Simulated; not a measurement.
# CaSe: a single-point run

Wanted: a converged single-point run for CaSe, and a check of what comes out. The structure is shown as the input types it. The cell is built on a prototype (CsCl type) and needn't be the phase found in nature.

Program: an electronic-structure code. Level of theory: density functional or hybrid calculation with the settings of its input, plane waves (as first typed). These are calculated values, not measurements.

## Step 1: Starting point

Symmetry: Pm-3m, No. 221, cubic system. Conventional cell: a = 3.635 Å, b = 3.635 Å, c = 3.635 Å, α = 90.00°, β = 90.00°, γ = 90.00°. Around Ca (site symmetry m-3m) lie 8 Se at 3.15 Å. Around Se (site symmetry m-3m) lie 8 Ca at 3.15 Å.

Coordinates:

```cif
data_structure
_symmetry_space_group_name_H-M 'Pm-3m'
_symmetry_Int_Tables_number 221
_cell_length_a 3.6348
_cell_length_b 3.6348
_cell_length_c 3.6348
_cell_angle_alpha 90.000
_cell_angle_beta 90.000
_cell_angle_gamma 90.000
_cell_volume 48.02
loop_
_atom_site_label
_atom_site_type_symbol
_atom_site_symmetry_multiplicity
_atom_site_Wyckoff_symbol
_atom_site_fract_x
_atom_site_fract_y
_atom_site_fract_z
_atom_site_occupancy
Ca1 Ca 1 a 0.00000 0.00000 0.00000 1
Se1 Se 1 b 0.50000 0.50000 0.50000 1
```

## Step 2: Input and run

input.yaml reads:

```yaml
crystal:
  lattice:
    - [3.6347849122, 0.0, 0.0]
    - [0.0, 3.6347849122, 0.0]
    - [0.0, 0.0, 3.6347849122]
  atoms:
    - { symbol: Ca, position: [0.0, 0.0, 0.0] }
    - { symbol: Se, position: [0.5, 0.5, 0.5] }
kpoints:
  mp_grid: { grid: [6, 6, 6] }
hamiltonian:
  xc: pw91
scf:
  occupations: { method: fixed }
  n_extra_bands: 4
output:
  forces: true
  stress: true
  eigenvalues: true
```

On the command line:

```console
$ dft run input.yaml --threads 4 --pin off --max-ram 3686MiB --backend cpu --events-out ev --progress --plain --runs-dir out
```

**Question.** How will this run end, and is anything wrong with its input?

The run ended at the input check. Its message: «line 12 column 7: hamiltonian.xc: unknown variant `pw91`, expected one of `lda`, `lda-pw`, `pw92`, `pbe`, `pbesol`, `rpbe`, `revpbe`, `blyp`, ...»

Look at the input: hamiltonian.xc is pw91. The functional or method isn't one that the program knows by that name.

What to do: set hamiltonian.xc to pbe. Any name on the list would pass the check; a listed functional of a like name need not be the same functional.

The run behind this (2 atoms in its input) lasted 0.02 s of wall time on 4 threads (processor not recorded). The program was a development build.
